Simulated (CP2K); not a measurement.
# C2H4FSi (SMILES C=[C][SiH2]F), step by step

Aim: a geometry optimisation (AM1), then a structure relaxation, then a band of images between two shapes (AM1) of C2H4FSi. 

Program for the calculation: CP2K 2026.2.

### 1 The structure to begin with

C2H4FSi has 8 atoms, charge 0, and is taken as a doublet. SMILES: `C=[C][SiH2]F`. Geometry: relaxed at GFN2-xTB. This is one conformer, not always the lowest. The run starts from this shape.

Bond lengths: C1–C2 1.288 Å, C2–Si3 1.822 Å, Si3–F4 1.612 Å, C1–H5 1.088 Å, C1–H6 1.087 Å, Si3–H7 1.460 Å, Si3–H8 1.459 Å. Angles: C1–C2–Si3 176.4°, C2–Si3–F4 106.3°, C2–C1–H5 123.4°, C2–C1–H6 123.2°, C2–Si3–H7 114.0°, C2–Si3–H8 112.7°, F4–Si3–H7 104.5°, F4–Si3–H8 105.0°, H5–C1–H6 113.4°, H7–Si3–H8 113.3°.

### 2 A geometry optimisation at AM1 (run 1)

The input, job.inp:

```
&global
  project job
  run_type GEO_OPT
  print_level LOW
&end global

&force_eval
  method QS
  &dft
    multiplicity 2
    unrestricted_kohn_sham T
    &qs
      method AM1
      eps_default 1.0E-10
      &se
        &coulomb
          cutoff [angstrom] 50
          rc_range [angstrom] 0
        &end coulomb
        &exchange
          cutoff [angstrom] 50
          rc_range [angstrom] 0
        &end exchange
      &end se
    &end qs
    &poisson
      periodic NONE
      poisson_solver ANALYTIC
    &end poisson
    &scf
      scf_guess ATOMIC
      eps_scf 1.0E-07
      max_scf 80
      added_mos 4
      &diagonalization
        algorithm STANDARD
      &end diagonalization
      &mixing
        method DIRECT_P_MIXING
        alpha 0.4
      &end mixing
    &end scf
    &print
      &moments
        periodic F
        reference COM
        max_moment 1
      &end moments
      &mulliken OFF
      &end mulliken
      &hirshfeld OFF
      &end hirshfeld
    &end print
  &end dft
  &subsys
    &cell
      abc 16.5 14.7 14.9
      periodic NONE
    &end cell
    &coord
      UNIT bohr
      C     -3.0970155     0.8923476    -0.8816895
      C     -0.8142074     0.2510312    -0.3313824
      Si     2.4068119    -0.5137220     0.6112508
      F      2.3393298    -3.3807011     1.6382792
      H     -4.3731664     1.7914037     0.4560287
      H     -3.9486394     0.5578094    -2.7210733
      H      3.3316627     0.9632501     2.7494948
      H      4.1552432    -0.5614187    -1.5209083
    &end coord
    &topology
      &center_coordinates
      &end center_coordinates
    &end topology
  &end subsys
&end force_eval

&motion
  &geo_opt
    optimizer BFGS
    max_iter 100
    max_force 4.5E-04
    rms_force 3.0E-04
  &end geo_opt
  &print
    &trajectory
      &each
        geo_opt 1
      &end each
    &end trajectory
    &forces ON
      &each
        geo_opt 1
      &end each
    &end forces
    &restart OFF
    &end restart
    &restart_history OFF
    &end restart_history
  &end print
&end motion
```

On the command line:

```console
$ OMP_NUM_THREADS=1 cp2k.psmp -i job.inp -o job.out
```

Standard output:

```text
CP2K| version string:                                       CP2K version 2026.2
[...]
 GLOBAL| Method name                                                        CP2K
[...]
 GLOBAL| Run type                                                        GEO_OPT
[...]
                             - Atoms:                                          8
[...]
                             - Spherical basis functions:                     20
[...]
 Number of electrons:                                                         12
[...]
     1 P_Mix/Diag. 0.40E+00    0.0     0.40629211       -27.3028344832 -2.73E+01
[...]
  *** SCF run converged in    28 steps ***
[...]
 ENERGY| Total FORCE_EVAL ( QS ) energy [hartree]            -32.331529161029437
[...]
 OPT| Step number                                                              0
[...]
 OPT| Total energy [hartree]                                      -32.3315291610
[...]
 OPT| Step number                                                             11
[...]
 OPT| Total energy [hartree]                                      -32.3410222409
[...]
 OPT| Step number                                                             12
[...]
 OPT| Total energy [hartree]                                      -32.3410225581
[...]
 ***                    GEOMETRY OPTIMIZATION COMPLETED                      ***
[...]
     9 DIIS/Diag.  0.63E-07    0.0     0.00000004       -32.3410225581 -3.27E-13
  *** SCF run converged in     9 steps ***
  Core-core repulsion energy [eV]:                           1199.54694893916940
  Core Hamiltonian energy [eV]:                             -1425.82085104910129
  Two-electron integral energy [eV]:                        -1307.54015406419353
  Electronic energy [eV]:                                   -2079.59092808119794
  Total energy [eV]:                                         -880.04397914202877
  Atomic reference energy [eV]:                               877.88741164325677
  Heat of formation [kcal/mol]:                               -49.73163189837817
[...]
 SE_DIPOLE| Moment [Debye]          1.02931448      -1.41582594       0.68540242
 SE_DIPOLE| Derivative [a.u.]       0.00000000       0.00000000       0.00000000
 ENERGY| Total FORCE_EVAL ( QS ) energy [hartree]            -32.341022558100860
[...]
```

It took 0.82 s on 1 thread of Arm Neoverse V2, shared host.

Step by step:

```tsv
step	energy from the first frame kept (eV)	largest force (eV/Å)
1	0.0000	1.3789
2	-0.0735	0.3336
3	-0.0862	0.2476
4	-0.0904	0.0901
5	-0.0924	0.0632
6	-0.0937	0.0645
7	-0.0950	0.0501
8	-0.0958	0.0489
9	-0.0962	0.0330
10	-0.0963	0.0089
11	-0.0963	0.0068
12	-0.0963	0.0068
13	-0.0963	0.0068
```

After the run. Bond lengths: C1–C2 1.297 Å, C2–Si3 1.698 Å, Si3–F4 1.622 Å, C1–H5 1.104 Å, C1–H6 1.104 Å, Si3–H7 1.461 Å, Si3–H8 1.461 Å. Angles: C1–C2–Si3 179.1°, C2–Si3–F4 113.4°, C2–C1–H5 122.8°, C2–C1–H6 122.9°, C2–Si3–H7 108.6°, C2–Si3–H8 108.9°, F4–Si3–H7 109.4°, F4–Si3–H8 109.4°, H5–C1–H6 114.2°, H7–Si3–H8 106.9°.

### 3 A geometry optimisation at AM1 (run 2)

The input, job.inp:

```
&GLOBAL
  PROJECT_NAME job
  RUN_TYPE GEO_OPT
  PRINT_LEVEL LOW
&END
&FORCE_EVAL
  METHOD Quickstep
  &DFT
    MULTIPLICITY 2
    SPIN_POLARIZED T
    # Quickstep
    &QS
      METHOD AM1
      EPS_DEFAULT 1.0E-10
      &SE
        &COULOMB
          CUTOFF [angstrom] 50
          RC_RANGE [angstrom] 0
        &END
        &EXCHANGE
          CUTOFF [angstrom] 50
          RC_RANGE [angstrom] 0
        &END
      &END
    &END
    # no periodic images
    &POISSON
      PERIODIC NONE
      POISSON_SOLVER ANALYTIC
    &END
    # SCF settings
    &SCF
      SCF_GUESS ATOMIC
      EPS_SCF 1.0E-07
      MAX_SCF 80
      ADDED_MOS 4
      &DIAGONALIZATION
        ALGORITHM STANDARD
      &END
      &MIXING
        METHOD DIRECT_P_MIXING
        ALPHA 0.4
      &END
    &END
    # extra output
    &PRINT
      &MOMENTS
        PERIODIC F
        REFERENCE COM
        MAX_MOMENT 1
      &END
      &MULLIKEN OFF
      &END
      &HIRSHFELD OFF
      &END
    &END
  &END
  &SUBSYS
    &CELL
      ABC 16.6 15.3 14.3
      PERIODIC NONE
    &END
    &COORD
      UNIT bohr
      C     -3.0970155     0.8923476    -0.8816895
      C     -0.8142074     0.2510312    -0.3313824
      Si     2.4068119    -0.5137220     0.6112508
      F      2.3393298    -3.3807011     1.6382792
      H     -4.5314858    -0.4464270    -1.4951494
      H     -3.7704779     2.8318869    -0.8099650
      H      3.3316627     0.9632501     2.7494948
      H      4.1552432    -0.5614187    -1.5209083
    &END
    &TOPOLOGY
      &CENTER_COORDINATES
      &END
    &END
  &END
&END
# ionic moves
&MOTION
  &GEO_OPT
    OPTIMIZER BFGS
    MAX_ITER 100
    MAX_FORCE 4.5E-04
    RMS_FORCE 3.0E-04
  &END
  &PRINT
    &TRAJECTORY
      &EACH
        GEO_OPT 1
      &END
    &END
    &FORCES ON
      &EACH
        GEO_OPT 1
      &END
    &END
    &RESTART OFF
    &END
    &RESTART_HISTORY OFF
    &END
  &END
&END
```

On the command line:

```console
$ OMP_NUM_THREADS=1 cp2k.psmp job.inp > job.out
```

Standard output:

```text
CP2K| version string:                                       CP2K version 2026.2
[...]
 GLOBAL| Method name                                                        CP2K
[...]
 GLOBAL| Run type                                                        GEO_OPT
[...]
                             - Atoms:                                          8
[...]
                             - Spherical basis functions:                     20
[...]
 Number of electrons:                                                         12
[...]
     1 P_Mix/Diag. 0.40E+00    0.0     0.43500300       -27.3028338285 -2.73E+01
[...]
  *** SCF run converged in    28 steps ***
[...]
 ENERGY| Total FORCE_EVAL ( QS ) energy [hartree]            -32.331234891949862
[...]
 OPT| Step number                                                              0
[...]
 OPT| Total energy [hartree]                                      -32.3312348919
[...]
 OPT| Step number                                                             49
[...]
 OPT| Total energy [hartree]                                      -32.3410245251
[...]
 OPT| Step number                                                             50
[...]
 OPT| Total energy [hartree]                                      -32.3410245721
[...]
 ***                    GEOMETRY OPTIMIZATION COMPLETED                      ***
[...]
    21 DIIS/Diag.  0.10E-06    0.0     0.00000010       -32.3410245721 -1.21E-13
  *** SCF run converged in    21 steps ***
  Core-core repulsion energy [eV]:                           1199.59080779778014
  Core Hamiltonian energy [eV]:                             -1425.82067561966392
  Two-electron integral energy [eV]:                        -1307.62833224928454
  Electronic energy [eV]:                                   -2079.63484174430596
  Total energy [eV]:                                         -880.04403394652604
  Atomic reference energy [eV]:                               877.88741164325677
  Heat of formation [kcal/mol]:                               -49.73289572020927
[...]
 SE_DIPOLE| Moment [Debye]          0.98864645      -1.27009489       0.96590665
 SE_DIPOLE| Derivative [a.u.]       0.00000000       0.00000000       0.00000000
 ENERGY| Total FORCE_EVAL ( QS ) energy [hartree]            -32.341024572129164
[...]
```

Wall time 2.6 s (1 thread of Arm Neoverse V2, shared host).

Step by step:

```tsv
step	energy from the first frame kept (eV)	largest force (eV/Å)
1	0.0000	1.3219
4	-0.0879	0.0530
7	-0.0903	0.0390
10	-0.0919	0.0204
13	-0.0926	0.0290
16	-0.0946	0.1064
19	-0.0972	0.0958
22	-0.1010	0.0728
25	-0.1046	0.0679
28	-0.1061	0.0125
31	-0.1072	0.0474
34	-0.1080	0.0341
37	-0.1095	0.0297
40	-0.1101	0.0095
43	-0.1104	0.0307
46	-0.1105	0.0071
49	-0.1106	0.0049
51	-0.1106	0.0035
```

After the run. Bond lengths: C1–C2 1.297 Å, C2–Si3 1.698 Å, Si3–F4 1.622 Å, C1–H5 1.104 Å, C1–H6 1.104 Å, Si3–H7 1.461 Å, Si3–H8 1.461 Å. Angles: C1–C2–Si3 179.2°, C2–Si3–F4 113.4°, C2–C1–H5 122.9°, C2–C1–H6 122.9°, C2–Si3–H7 108.8°, C2–Si3–H8 108.8°, F4–Si3–H7 109.4°, F4–Si3–H8 109.4°, H5–C1–H6 114.2°, H7–Si3–H8 107.0°.

### 4 A band of images between two shapes at AM1 (band type CI-NEB, end cart set, images 7, spring 0.02 Eh/bohr^2) (run 3)

The input, start.xyz:

```xyz
8

C      6.669386     8.354433     7.510377
C      7.866143     7.985922     7.849931
Si     9.439796     7.529870     8.296378
F      9.536173     6.010768     8.856526
H      5.978757     8.860818     8.206883
H      6.253942     8.187614     6.501472
H      9.921766     8.455052     9.319767
H     10.321243     7.676692     7.140402
```

The input, end.xyz:

```xyz
8

C      6.763012     8.386194     6.893977
C      7.958940     8.017856     7.236550
Si     9.532956     7.553990     7.673835
F      9.576917     6.232002     8.612761
H      6.262254     8.021808     5.980233
H      6.158223     9.089233     7.492529
H     10.174012     8.666074     8.371839
H     10.306498     7.310824     6.458386
```

The input, job.inp:

```
&GLOBAL
   PROJECT_NAME job
   RUN_TYPE BAND
   PRINT_LEVEL LOW
&END GLOBAL
&FORCE_EVAL
   METHOD QS
   &DFT
      CHARGE 0
      MULTIPLICITY 2
      LSD T
      &QS
         METHOD AM1
         EPS_DEFAULT 1.0E-10
         &SE
            &COULOMB
               CUTOFF [angstrom] 50
               RC_RANGE [angstrom] 0
            &END COULOMB
            &EXCHANGE
               CUTOFF [angstrom] 50
               RC_RANGE [angstrom] 0
            &END EXCHANGE
         &END SE
      &END QS
      &POISSON
         PERIODIC NONE
         POISSON_SOLVER ANALYTIC
      &END POISSON
      &SCF
         SCF_GUESS ATOMIC
         EPS_SCF 1.0E-07
         MAX_SCF 80
         ADDED_MOS 4
         &DIAGONALIZATION
            ALGORITHM STANDARD
         &END DIAGONALIZATION
         &MIXING
            METHOD DIRECT_P_MIXING
            ALPHA 0.4
         &END MIXING
      &END SCF
      &PRINT
         &MULLIKEN OFF
         &END MULLIKEN
         &HIRSHFELD OFF
         &END HIRSHFELD
      &END PRINT
   &END DFT
   ! structure
   &SUBSYS
      ! vacuum box
      &CELL
         ABC [angstrom] 16.3 15.1 15.3
         PERIODIC NONE
      &END CELL
      &TOPOLOGY
         COORD_FILE_NAME start.xyz
         COORD_FILE_FORMAT XYZ
      &END TOPOLOGY
   &END SUBSYS
&END FORCE_EVAL
! ionic moves
&MOTION
   &BAND
      BAND_TYPE CI-NEB
      NUMBER_OF_REPLICA 7
      K_SPRING 0.02
      ROTATE_FRAMES T
      ALIGN_FRAMES T
      &CONVERGENCE_CONTROL
         MAX_FORCE 0.001
         RMS_FORCE 0.0007
         MAX_DR 0.005
         RMS_DR 0.003
      &END CONVERGENCE_CONTROL
      &CI_NEB
         NSTEPS_IT 5
      &END CI_NEB
      &OPTIMIZE_BAND
         OPT_TYPE DIIS
         &DIIS
            MAX_STEPS 60
            N_DIIS 3
            NO_LS T
            STEPSIZE 1.0
            MAX_STEPSIZE 2.0
         &END DIIS
      &END OPTIMIZE_BAND
      &REPLICA
         COORD_FILE_NAME start.xyz
      &END REPLICA
      &REPLICA
         COORD_FILE_NAME end.xyz
      &END REPLICA
      &PROGRAM_RUN_INFO
         INITIAL_CONFIGURATION_INFO T
      &END PROGRAM_RUN_INFO
      &CONVERGENCE_INFO ON
      &END CONVERGENCE_INFO
   &END BAND
   &PRINT
      &RESTART OFF
      &END RESTART
      &RESTART_HISTORY OFF
      &END RESTART_HISTORY
   &END PRINT
&END MOTION
```

On the command line:

```console
$ OMP_NUM_THREADS=1 cp2k.psmp -i job.inp > job.out 2>&1
```

Standard output:

```text
CP2K| version string:                                       CP2K version 2026.2
 CP2K| Input file name                                                   job.inp

[... 155 lines left out ...]

 NEB| Interpolating Nr. 1 missing Replica; next between Replica Nr. 1 and 2.

 NEB|***************************************************************************
 NEB| Geometry for Replica Nr. 7 in Angstrom
 NEB|          C         6.669422319    8.354236974    7.510173435
 NEB|          C         7.866145683    7.986132062    7.850271748
 NEB|         Si         9.439822008    7.529965372    8.296551773
[... 4 lines of this table left out ...]
 NEB|          H        10.320861546    7.676949835    7.140285202
 NEB|***************************************************************************

Program received signal SIGABRT: Process abort signal.

Backtrace for this error:
#0  0x50d11f02f957 in ???
#1  0x50d13f8e4cac in __pthread_kill_implementation
#2  0x50d13f88bfb7 in raise
#3  0x50d13f875d37 in abort
#4  0x50d11f702d83 in ???
#5  0x50d11f704297 in ???
#6  0x50d1205d99ab in ???
#7  0x50d1205e3c7b in ???
#8  0x50d12045555b in ???
#9  0x50d11f2e4d13 in ???
#10  0x50d11f0da0cf in ???
#11  0x50d11f0d5f43 in ???
#12  0x50d11f0d69cb in ???
#13  0x50d121694dcb in ???
#14  0x50d120c283e7 in ???
#15  0x50d120c12c0b in ???
#16  0x50d120c17233 in ???
#17  0x50d11f9b6e23 in ???
#18  0x50d11f9b9d0b in ???
#19  0x50d11f0d0db3 in ???
#20  0x50d11f0cef13 in ???
#21  0x50d13f876573 in __libc_start_call_main
#22  0x50d13f876657 in __libc_start_main_impl
#23  0x50d11f0cf06f in ???
#24  0xffffffffffffffff in ???
```

Wall time 0.56 s (1 thread of Arm Neoverse V2, shared host).

The run ended with an error.

### 5 Summary of results

| quantity | value |
| --- | --- |
| run 1, AM1: total energy at the end | -32.34102 Eh |
| run 1, AM1: dipole moment | 1.88 D |
| run 1, AM1: heat of formation | -49.7 kcal/mol |
| run 2, AM1: total energy at the end | -32.34102 Eh |
| run 3, AM1 | no result (crashed) |

**Reading.** The optimisation (run 1, AM1) took 12 steps. The optimisation (run 2, AM1) took 50 steps. 1 of the 3 runs gave no usable result.
